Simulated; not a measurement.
**TiCl2: energy against volume**

This session on TiCl2 sets out to follow energy and moments against volume.

Method: DFT PBEsol, scalar-relativistic, plane waves, PAW.

### Step 1. The starting structure

The structure is tetragonal, space group P4_2/mnm (No. 136). Conventional cell: a = 5.941 Å, b = 5.941 Å, c = 3.516 Å, α = 90.00°, β = 90.00°, γ = 90.00°. Ti (site symmetry mmm) is surrounded by 6 Cl at 2.47 Å. Cl (site symmetry m2m) has 3 Ti at 2.47 Å as nearest neighbours.

Coordinates:

```cif
data_structure
_symmetry_space_group_name_H-M 'P4_2/mnm'
_symmetry_Int_Tables_number 136
_cell_length_a 5.9407
_cell_length_b 5.9407
_cell_length_c 3.5156
_cell_angle_alpha 90.000
_cell_angle_beta 90.000
_cell_angle_gamma 90.000
_cell_volume 124.07
loop_
_atom_site_label
_atom_site_type_symbol
_atom_site_symmetry_multiplicity
_atom_site_Wyckoff_symbol
_atom_site_fract_x
_atom_site_fract_y
_atom_site_fract_z
_atom_site_occupancy
Ti1 Ti 2 a 0.00000 0.00000 0.00000 1
Cl1 Cl 4 f 0.29395 0.29395 0.00000 1
```

This cell was relaxed beforehand with the same method: volume 20.68 Å³/atom, gap on the mesh none (metal), site moments up to 1.4 μB.

This is a hypothetical structure, made by putting the elements on a prototype's sites.

### Step 2. V/V0 = 0.8, start: ferromagnetic

input.yaml

```yaml
crystal:
  lattice:
    - [5.5148938555, 0.0, 0.0]
    - [0.0, 5.5148938555, 0.0]
    - [0.0, 0.0, 3.2635707249]
  atoms:
    - { symbol: Ti, position: [0.0, 0.0, 0.0], spin: 1.0 }
    - { symbol: Ti, position: [0.5, 0.5, 0.5], spin: 1.0 }
    - { symbol: Cl, position: [0.2939519417, 0.2939519417, 0.0] }
    - { symbol: Cl, position: [0.7060480583, 0.7060480583, 0.0] }
    - { symbol: Cl, position: [0.7939519417, 0.2060480583, 0.5] }
    - { symbol: Cl, position: [0.2060480583, 0.7939519417, 0.5] }
basis:
  ecutwfc: 420
kpoints:
  mp_grid: { grid: [6, 6, 10] }
hamiltonian:
  xc: pbesol
scf:
  occupations: { method: gaussian, width: 0.1 }
  lower_state_search: "off"
output:
  forces: true
  stress: true
  eigenvalues: true
  populations: true
magnetization:
  spin_polarized: true
```

Command:

```console
> dft run input.yaml --threads 1 --pin off --max-ram 2560MiB --backend cpu --events-out ev --progress --plain --runs-dir out
```

Log, shortened:

```text
Warning: RAYON_NUM_THREADS=1 ignored (pool sized by the plan → 1); use --threads N
[...]
Pseudopotentials: kind: paw
Pseudopotential: Ti, paw, valence charge 12, recommended cutoff 420 eV (normal), Ti.paw
Pseudopotential: Cl, paw, valence charge 7, recommended cutoff 420 eV (normal), Cl.paw
Functional definition: PBEsol
[...]
Crystal: 6 atoms, lattice volume = 99.258 Å³
Basis set: ecut = 420 eV, 1951 PW (Γ), exchange–correlation on 80×80×48 points (8 copies of the dense FFT grid, shifted against one another)
Bands: 33, of which v1, the nominal top of the filled ones, is band 26 counted from 1 (25 counted from 0)
Symmetry: 16 space group operations
Space group: P42/mnm (ITA 136), of the structure as read, at distance tolerance 4.6e-5 Å
[...]
  atom   3  Cl    -0.61917699    -0.61917699     0.00000000
  atom   4  Cl     0.61917699     0.61917699     0.00000000
  atom   5  Cl    -0.61917699     0.61917699     0.00000000
  atom   6  Cl     0.61917699    -0.61917699     0.00000000
[...]
--- Stress (GPa, compression-positive) ---
       20.674531       0.000000       0.000000
        0.000000      20.674531       0.000000
        0.000000       0.000000      12.851034
  P = ⅓ Tr σ = 18.0667 GPa (180.667 kbar)
--- Band table (eV; the first three rows and the last of 120) ---
[...]
--- Löwdin populations: 6 sites ---
  site symbol       q [e]    m [muB]
     0     Ti     11.5672     0.1136
     1     Ti     11.5672     0.1136
     2     Cl      7.1081     0.0001
     3     Cl      7.1081     0.0001
     4     Cl      7.1081     0.0001
     5     Cl      7.1081     0.0001
  spilling = 0.008328 (of n_electrons = 52.000000)
```

It took 63 s on 1 thread of Arm Neoverse V2, shared host; peak memory 0.54 GiB.

This run gives -1533.0256 eV/atom at zero smearing, pressure 18.07 GPa, largest force 0.876 eV/Å and no gap on the mesh. Site moments in spheres: Ti +0.08 (×2) μB; cell moment 0.24 μB.

### Step 3. V/V0 = 0.86, start: ferromagnetic

Changes to input.yaml since step 2:

```diff
@@ -2,5 +2,5 @@
   lattice:
-    - [5.5148938555, 0.0, 0.0]
-    - [0.0, 5.5148938555, 0.0]
-    - [0.0, 0.0, 3.2635707249]
+    - [5.6494562027, 0.0, 0.0]
+    - [0.0, 5.6494562027, 0.0]
+    - [0.0, 0.0, 3.3432012215]
   atoms:
```

Command:

```console
> dft run input.yaml --threads 1 --pin off --max-ram 2560MiB --backend cpu --events-out ev --progress --plain --runs-dir out
```

Log, shortened:

```text
[...]
SCF converged after 19 iterations
Magnetization: 1.0386 μB (26.5193 up, 25.4807 down)
Absolute magnetization: 1.0667 μB (∫|ρ↑−ρ↓|, with the PAW one-centre terms)
Spin contamination: 0.0201 ħ² per cell (⟨S²⟩ above its minimum at these occupations)
[...]
        0.000000       0.000000       5.150343
  P = ⅓ Tr σ = 8.9746 GPa (89.746 kbar)
--- Band table (eV; the first three rows and the last of 120) ---
[...]
--- Löwdin populations: 6 sites ---
  site symbol       q [e]    m [muB]
     0     Ti     11.4887     0.4993
     1     Ti     11.4887     0.4993
     2     Cl      7.1590    -0.0017
     3     Cl      7.1590    -0.0017
     4     Cl      7.1590    -0.0017
     5     Cl      7.1590    -0.0017
  spilling = 0.007436 (of n_electrons = 52.000000)
```

It took 50 s on 1 thread of Arm Neoverse V2, shared host; peak memory 0.55 GiB.

Read-out: -1533.1279 eV/atom at zero smearing, pressure 8.97 GPa, largest force 0.540 eV/Å and no gap on the mesh. Site moments in spheres: Ti +0.35 (×2) μB; cell moment 1.04 μB.

### Step 4. V/V0 = 0.92, start: ferromagnetic

Changes to input.yaml since step 3:

```diff
@@ -2,5 +2,5 @@
   lattice:
-    - [5.6494562027, 0.0, 0.0]
-    - [0.0, 5.6494562027, 0.0]
-    - [0.0, 0.0, 3.3432012215]
+    - [5.7778966793, 0.0, 0.0]
+    - [0.0, 5.7778966793, 0.0]
+    - [0.0, 0.0, 3.4192089545]
   atoms:
@@ -26,2 +26,6 @@
   populations: true
+  write_density: true
+  write_potential: true
+  elf: true
+  volumetric_format: npy
 magnetization:
```

Command:

```console
> dft run input.yaml --threads 1 --pin off --max-ram 2560MiB --backend cpu --events-out ev --progress --plain --runs-dir out
```

Log, shortened:

```text
[...]
SCF converged after 15 iterations
Magnetization: 3.2750 μB (27.6375 up, 24.3625 down)
Absolute magnetization: 3.3390 μB (∫|ρ↑−ρ↓|, with the PAW one-centre terms)
Spin contamination: 0.0110 ħ² per cell (⟨S²⟩ above its minimum at these occupations)
[...]
        0.000000       0.000000       3.999451
  P = ⅓ Tr σ = 5.1786 GPa (51.786 kbar)
--- Band table (eV; the first three rows and the last of 120) ---
[...]
--- Löwdin populations: 6 sites ---
  site symbol       q [e]    m [muB]
     0     Ti     11.3915     1.5862
     1     Ti     11.3915     1.5862
     2     Cl      7.2242    -0.0093
     3     Cl      7.2242    -0.0093
     4     Cl      7.2242    -0.0093
     5     Cl      7.2242    -0.0093
  spilling = 0.006160 (of n_electrons = 52.000000)
```

Wall time 48 s (1 thread of Arm Neoverse V2, shared host); peak memory 0.57 GiB.

Per atom:

```
atom  moment in the atom's sphere (μB)  Löwdin electrons
 Ti1                              1.13             11.39
 Ti2                              1.13             11.39
 Cl3                              0.02              7.22
 Cl4                              0.02              7.22
 Cl5                              0.02              7.22
 Cl6                              0.02              7.22
```

The Löwdin counts miss 0.32 of the 52 electrons, which the atomic orbitals do not span, so they are no charges.

Density in a lattice plane of the grid's cell (edges 5.78 and 5.78 Å, at 0.000 of the third edge), which holds Ti and Cl.

Ten even steps from ' ' (0.02 e/Å³) to '@' (10.25 e/Å³):
```
%%##==..                                  ..==##
----..                                      ..::
                                                
                              ..........        
                            ......  ......      
                            ....      ....      
                            ..............      
                              ..........        
                                                
                                                
                                                
          ..........                            
        ..............                          
        ....      ....                          
        ......  ......                          
          ..........                            
                                                
--::..                                      ..--
%%##==..                                  ..==##
@@@@++..                                  ..++@@
```
Columns run along the first of these edges and rows up along the second, over one cell in 24 and 20 even steps from the bottom left corner. Atoms in the plane (fractional): Ti at (0.00, 0.00), Cl at (0.29, 0.29), Cl at (0.71, 0.71).

ELF in the same plane.

Values, 12 rows by 12 columns:
```
0.56 0.62 0.15 0.08 0.03 0.01 0.10 0.49 0.65 0.53 0.13 0.46
0.22 0.15 0.11 0.08 0.03 0.03 0.42 0.84 0.88 0.87 0.69 0.13
0.08 0.08 0.08 0.05 0.02 0.06 0.61 0.86 0.63 0.65 0.87 0.53
0.08 0.03 0.03 0.02 0.03 0.10 0.56 0.83 0.55 0.63 0.88 0.65
0.03 0.01 0.03 0.06 0.10 0.12 0.32 0.73 0.83 0.86 0.84 0.49
0.01 0.10 0.42 0.61 0.56 0.32 0.18 0.32 0.56 0.61 0.42 0.10
0.03 0.49 0.84 0.86 0.83 0.73 0.32 0.12 0.10 0.06 0.03 0.01
0.08 0.65 0.88 0.63 0.55 0.83 0.56 0.10 0.03 0.02 0.03 0.03
0.08 0.53 0.87 0.65 0.63 0.86 0.61 0.06 0.02 0.05 0.08 0.08
0.22 0.13 0.69 0.87 0.88 0.84 0.42 0.03 0.03 0.08 0.11 0.15
0.56 0.46 0.13 0.53 0.65 0.49 0.10 0.01 0.03 0.08 0.15 0.62
0.00 0.56 0.22 0.08 0.08 0.03 0.01 0.03 0.08 0.08 0.22 0.56
```
Columns run along the first of these edges and rows up along the second, over one cell in 12 and 12 even steps from the bottom left corner. Atoms in the plane (fractional): Ti at (0.00, 0.00), Cl at (0.29, 0.29), Cl at (0.71, 0.71).

Both are smooth fields of the valence electrons: close to the nuclei they are not physical.

Spin density (up less down) in a lattice plane of the grid's cell (edges 5.78 and 5.78 Å, at 0.000 of the third edge), which holds Ti and Cl.

Values in e/Å³, 12 rows by 12 columns:
```
 0.55  0.24  0.07  0.02  0.00  0.00  0.00  0.00  0.01  0.02  0.04  0.10
 0.11  0.07  0.02  0.01  0.00  0.00  0.00  0.00  0.01  0.01  0.01  0.04
 0.03  0.02  0.01  0.00  0.00  0.00  0.00  0.00  0.01  0.00  0.01  0.02
 0.01  0.00  0.00  0.00  0.01  0.01  0.01 -0.01 -0.02  0.01  0.01  0.01
 0.00  0.00  0.00  0.00  0.01  0.02  0.01  0.00 -0.01  0.00  0.00  0.00
 0.00  0.00  0.00  0.00  0.01  0.01  0.02  0.01  0.01  0.00  0.00  0.00
 0.00  0.00  0.00  0.00 -0.01  0.00  0.01  0.02  0.01  0.00  0.00  0.00
 0.01  0.01  0.01  0.01 -0.02 -0.01  0.01  0.01  0.01  0.00  0.00  0.00
 0.03  0.02  0.01  0.00  0.01  0.00  0.00  0.00  0.00  0.00  0.01  0.02
 0.11  0.04  0.01  0.01  0.01  0.00  0.00  0.00  0.00  0.01  0.02  0.07
 0.55  0.10  0.04  0.02  0.01  0.00  0.00  0.00  0.00  0.02  0.07  0.24
 1.15  0.55  0.11  0.03  0.01  0.00  0.00  0.00  0.01  0.03  0.11  0.55
```
Columns run along the first of these edges and rows up along the second, over one cell in 12 and 12 even steps from the bottom left corner. Atoms in the plane (fractional): Ti at (0.00, 0.00), Cl at (0.29, 0.29), Cl at (0.71, 0.71).

The highest ELF values outside the cores: 0.88 in the shell around Cl, 0.8 Å from Cl.

Result: -1533.1817 eV/atom at zero smearing, pressure 5.18 GPa, largest force 0.218 eV/Å and no gap on the mesh. Site moments in spheres: Ti +1.13 (×2) μB; cell moment 3.28 μB.

(Part 1 of 4 ends here.)
